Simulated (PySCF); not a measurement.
# GaH2F (SMILES [H][Ga]([H])[F]): wB97X-V/STO-3G

Aim: the vertical singlet–triplet gap of GaH2F at wB97X-V/STO-3G, from 2 runs. Input form: a Python script.

Program for the calculation: PySCF 2.14.0.

31 further runs of the same task are left out: 21 that didn't finish, 10 set aside as unsound or not needed.

## Step 1: The molecule

GaH2F has 4 atoms, charge 0, and is taken as a singlet. As SMILES, `[H][Ga]([H])[F]`. The shape comes from GFN2-xTB, which is rough for such elements, and wasn't checked as a minimum.

Bond lengths: Ga1–F4 1.732 Å, Ga1–H2 1.543 Å, Ga1–H3 1.543 Å. Angles: H2–Ga1–F4 115.6°, H3–Ga1–F4 115.6°, H2–Ga1–H3 128.8°.

## Step 2: A single-point energy at wB97X-V/STO-3G

Contents of input.py:

```python
# GaH2F
from pyscf import gto, dft

molecule = gto.Mole()
molecule.atom = '''
Ga       0.051230       0.085260       0.000790
H        1.586900      -0.059960       0.013870
H       -0.797470       1.373580      -0.018980
F       -0.840670      -1.398880       0.004310
'''
molecule.max_memory = 1860
molecule.verbose = 4
molecule.spin = 0
molecule.basis = 'sto-3g'
molecule.charge = 0
molecule.build()

mf = dft.RKS(molecule, xc='wb97x-v')
mf.conv_tol = 1e-10
mf.nlcgrids.level = 1
mf.grids.level = 5
mf.kernel()
if not mf.converged:
    mf = mf.newton().run(mf.mo_coeff, mf.mo_occ)

e_tot = mf.e_tot
print('E = %.10f Eh' % e_tot)
```

Run with:

```console
OMP_NUM_THREADS=1 python input.py
```

The program printed:

```text
PySCF version 2.14.0

[INPUT] num. atoms = 4
[INPUT] num. electrons = 42
[INPUT] charge = 0
[INPUT] spin (= nelec alpha-beta = 2S) = 0
[INPUT] symmetry False subgroup None
[INPUT] Mole.unit = angstrom
[INPUT] Symbol           X                Y                Z      unit          X                Y                Z       unit  Magmom
[INPUT]  1 Ga     0.051230000000   0.085260000000   0.000790000000 AA    0.096810669361   0.161118049380   0.001492883638 Bohr   0.0
[INPUT]  2 H      1.586900000000  -0.059960000000   0.013870000000 AA    2.998806387072  -0.113307978429   0.026210501348 Bohr   0.0
[INPUT]  3 H     -0.797470000000   1.373580000000  -0.018980000000 AA   -1.506999892557   2.595690010180  -0.035867001844 Bohr   0.0
[INPUT]  4 F     -0.840670000000  -1.398880000000   0.004310000000 AA   -1.588636061138  -2.643500081132   0.008144719597 Bohr   0.0

[... 99 lines left out ...]
converged SCF energy = -2001.6372839178
E = -2001.6372839178 Eh
```

Wall time 28 s (1 thread of Arm Neoverse V2, shared host); peak memory 0.22 GiB.

## Step 3: The triplet, same level

Contents of job.py:

```python
from pyscf import gto, dft

molecule = gto.Mole()
molecule.atom = 'Ga 0.051230 0.085260 0.000790; H 1.586900 -0.059960 0.013870; H -0.797470 1.373580 -0.018980; F -0.840670 -1.398880 0.004310'
molecule.basis = 'sto-3g'
molecule.spin = 2
molecule.max_memory = 1860
molecule.verbose = 4
molecule.build()

ks = dft.UKS(molecule)
ks.xc = 'wb97x-v'
ks.nlcgrids.level = 1
ks.conv_tol = 1e-10
ks.grids.level = 5
ks.kernel()
if not ks.converged:
    ks = ks.newton().run(ks.mo_coeff, ks.mo_occ)

etot = ks.e_tot
print('Final energy', etot)
```

Run with:

```console
OMP_NUM_THREADS=1 python job.py
```

The program printed:

```text
PySCF version 2.14.0

[INPUT] num. atoms = 4
[INPUT] num. electrons = 42
[INPUT] charge = 0
[INPUT] spin (= nelec alpha-beta = 2S) = 2
[INPUT] symmetry False subgroup None
[INPUT] Mole.unit = angstrom
[INPUT] Symbol           X                Y                Z      unit          X                Y                Z       unit  Magmom
[INPUT]  1 Ga     0.051230000000   0.085260000000   0.000790000000 AA    0.096810669361   0.161118049380   0.001492883638 Bohr   0.0
[INPUT]  2 H      1.586900000000  -0.059960000000   0.013870000000 AA    2.998806387072  -0.113307978429   0.026210501348 Bohr   0.0
[INPUT]  3 H     -0.797470000000   1.373580000000  -0.018980000000 AA   -1.506999892557   2.595690010180  -0.035867001844 Bohr   0.0
[INPUT]  4 F     -0.840670000000  -1.398880000000   0.004310000000 AA   -1.588636061138  -2.643500081132   0.008144719597 Bohr   0.0

[... 52 lines left out ...]
WARN: HOMO -0.259409056610418 >= LUMO -0.56556906981636
[... 54 lines left out ...]
converged SCF energy = -2001.6118745507  <S^2> = 2.0033918  2S+1 = 3.0022604
Final energy -2001.611874550696
```

Wall time 19 s (1 thread of Arm Neoverse V2, shared host); peak memory 0.23 GiB.

## Step 4: Summary of results

At wB97X-V/STO-3G:

| quantity | value |
| --- | --- |
| singlet: total energy | -2001.63728 Eh |
| singlet: dipole moment | 0.14 D |
| singlet: HOMO energy | -5.09 eV |
| singlet: LUMO energy | 3.05 eV |
| singlet: HOMO–LUMO gap | 8.14 eV |
| triplet: total energy | -2001.61187 Eh |
| triplet: dipole moment | 0.01 D |
| triplet: HOMO energy (highest over α and β) | -4.87 eV |
| triplet: LUMO energy (lowest over α and β) | 0.32 eV |
| triplet: ⟨S²⟩ | 2.003 |
| vertical energy of the triplet above the singlet | 0.691 eV |

In words: At this shape the triplet lies 0.69 eV (15.9 kcal/mol) above the singlet. In a minimal basis such a difference can be off by several eV, whatever the method. Mulliken charges (triplet) run from -0.12 on F4 to +0.13 on Ga1.
